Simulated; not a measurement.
# AlIr6: what a guessed cell relaxes into, part 3 of 3

Where does this trial cell of AlIr6 go when cell and atoms are let free?

DFT PBE, scalar-relativistic, plane waves, PAW. The steps go on from the part before.

## 4. Relaxation on the finer mesh

The end of the coarse run is made exact in the group found at a tolerance of 0.06 Å and reduced to its primitive cell.

Contents of input.yaml:

```yaml
crystal:
  lattice:
    - [5.9424517465, 0.0, 0.0]
    - [0.0, 5.9424517465, 0.0]
    - [0.0, 0.0, 5.9424517465]
  atoms:
    - { symbol: Al, position: [0.0, 0.0, 0.0] }
    - { symbol: Ir, position: [0.1982508195, 0.5, 0.5] }
    - { symbol: Ir, position: [0.5, 0.1982508195, 0.5] }
    - { symbol: Ir, position: [0.8017491805, 0.5, 0.5] }
    - { symbol: Ir, position: [0.5, 0.8017491805, 0.5] }
    - { symbol: Ir, position: [0.5, 0.5, 0.1982508195] }
    - { symbol: Ir, position: [0.5, 0.5, 0.8017491805] }
basis:
  ecutwfc: 420
kpoints:
  mp_grid: { grid: [6, 6, 6] }
hamiltonian:
  xc: pbe
scf:
  occupations: { method: gaussian, width: 0.1 }
output:
  forces: true
  stress: true
  eigenvalues: true
  write_density: true
  write_potential: true
  elf: true
  volumetric_format: npy
relax:
  adjacent_minimum: "off"
  f_tol: 0.01
  max_steps: 80
  cell: { stress_tol: 0.05 }
```

Started as:

```sh
> dft run input.yaml --threads 1 --pin off --max-ram 2048MiB --backend cpu --events-out ev --progress --plain --runs-dir out
```

The log of the run, shortened:

```text
Warning: RAYON_NUM_THREADS=1 ignored (pool sized by the plan → 1); use --threads N
[...]
Pseudopotentials: kind: paw
Pseudopotential: Al, paw, valence charge 3, recommended cutoff 420 eV (normal), Al.paw
Pseudopotential: Ir, paw, valence charge 17, recommended cutoff 420 eV (normal), Ir.paw
Functional definition: PBE
[...]
Crystal: 7 atoms, lattice volume = 209.844 Å³
[...]
  cell:  # Å, volume = 209.8442 Å³
    - [5.9424517465, 0.0, 0.0]
    - [0.0, 5.9424517465, 0.0]
    - [0.0, 0.0, 5.9424517465]
  atoms:
    - { symbol: Al, position: [0.0, 0.0, 0.0] }
    - { symbol: Ir, position: [0.1982508195, 0.5, 0.5] }
    - { symbol: Ir, position: [0.5, 0.1982508195, 0.5] }
    - { symbol: Ir, position: [0.8017491805000001, 0.5, 0.5] }
    - { symbol: Ir, position: [0.5, 0.8017491805000001, 0.5] }
    - { symbol: Ir, position: [0.5, 0.5, 0.1982508195] }
    - { symbol: Ir, position: [0.5, 0.5, 0.8017491805000001] }
```

Run time: 35 s. Hardware: 1 thread of Arm Neoverse V1, shared host; peak memory 0.52 GiB.

Relaxation path:

| step | E - E(step 1) (eV/cell) | largest force component (eV/Å) | pressure (GPa) | volume (Å³) |
| --- | --- | --- | --- | --- |
| 1 | 0.0000 | 0.0054 | -0.03 | 209.84 |
| 2 | 0.0000 | 0.0054 | -0.03 | 209.84 |

Step 1 is the start. Step 2 repeats the geometry before it on a plane-wave basis chosen anew for that cell, so its energy need not be comparable with the rows above.

|  | before | after | change |
| --- | --- | --- | --- |
| a (Å) | 5.942 | 5.942 | 0.0 % |
| b (Å) | 5.942 | 5.942 | 0.0 % |
| c (Å) | 5.942 | 5.942 | 0.0 % |
| volume (Å³/atom) | 29.98 | 29.98 | 0.0 % |
| shortest distance (Å) | 2.356 | 2.356 | 0.0 % |
| space group (0.01 Å) | Pm-3m | Pm-3m | same |

Forces and stress were held to the start's 48 operations: a distortion of lower symmetry was not tested.

Density in a lattice plane of the grid's cell (edges 5.94 and 5.94 Å, at 0.500 of the third edge), which holds Ir.

Values in e/Å³, 12 rows by 12 columns:
```
0.01 0.01 0.03 0.09 0.33 1.76 3.66 1.76 0.33 0.09 0.03 0.01
0.02 0.03 0.06 0.15 0.67 5.83 8.92 5.83 0.67 0.15 0.06 0.03
0.07 0.09 0.15 0.26 0.72 4.89 8.44 4.89 0.72 0.26 0.15 0.09
0.22 0.33 0.67 0.72 0.60 1.08 1.99 1.08 0.60 0.72 0.67 0.33
0.59 1.76 5.83 4.89 1.08 0.43 0.38 0.43 1.08 4.89 5.83 1.76
0.91 3.66 8.92 8.44 1.99 0.38 0.26 0.38 1.99 8.44 8.92 3.66
0.59 1.76 5.83 4.89 1.08 0.43 0.38 0.43 1.08 4.89 5.83 1.76
0.22 0.33 0.67 0.72 0.60 1.08 1.99 1.08 0.60 0.72 0.67 0.33
0.07 0.09 0.15 0.26 0.72 4.89 8.44 4.89 0.72 0.26 0.15 0.09
0.02 0.03 0.06 0.15 0.67 5.83 8.92 5.83 0.67 0.15 0.06 0.03
0.01 0.01 0.03 0.09 0.33 1.76 3.66 1.76 0.33 0.09 0.03 0.01
0.01 0.01 0.02 0.07 0.22 0.59 0.91 0.59 0.22 0.07 0.02 0.01
```
Columns run along the first of these edges and rows up along the second, over one cell in 12 and 12 even steps from the bottom left corner. Atoms in the plane (fractional): Ir at (0.20, 0.50), Ir at (0.80, 0.50), Ir at (0.50, 0.20), Ir at (0.50, 0.80).

ELF in the same plane.

Ten even steps from '0' (0.01) to '9' (0.69):
```
000011234455655443211000
000112222478987422221100
001123333698789633332110
112245444797479744454221
322335654689898645653322
433234565469996456543233
543355545444544454555334
645799864443334446899754
557988985333333358988975
558964896333333369846985
557988985333333358988975
645799864443334446899754
543355545444544454555334
433234565469996456543233
322335654689898645653322
112245444797479744454221
001123333698789633332110
000112222478987422221100
000011234455655443211000
000001345665556654310000
```
Columns run along the first of these edges and rows up along the second, over one cell in 24 and 20 even steps from the bottom left corner. Atoms in the plane (fractional): Ir at (0.20, 0.50), Ir at (0.80, 0.50), Ir at (0.50, 0.20), Ir at (0.50, 0.80).

Both are smooth fields of the valence electrons: close to the nuclei they are not physical.

Maxima of ELF outside the ion cores: 0.98 in the shell around Al, 1.0 Å from Al.

## 5. What came out

This closing draws on all 3 parts. Changes of volume or cell count from the first structure of part 1.

```
                              quantity                                                                      value
symmetry at the end (tolerance 0.05 Å)                                                space group Pm-3m (No. 221)
                     conventional cell  a = 5.942 Å, b = 5.942 Å, c = 5.942 Å, α = 90.00°, β = 90.00°, γ = 90.00°
                                volume                                                              29.98 Å³/atom
              energy over the elements                                                              +1.51 eV/atom
                       gap on the mesh                                                               none (metal)
```

What this shows: The space group Pm-3m (No. 221) is kept, and the volume per atom grows by 120.8 % from the first guess. The formation energy is positive, so the separate elements lie lower. No finished test with a distortion of lower symmetry is shown, so the end may be a saddle point. Spin-orbit coupling is left out for Ir. Where forces pass 15 eV/Å atoms stand far too close, the PAW spheres overlap strongly and those numbers are rough.
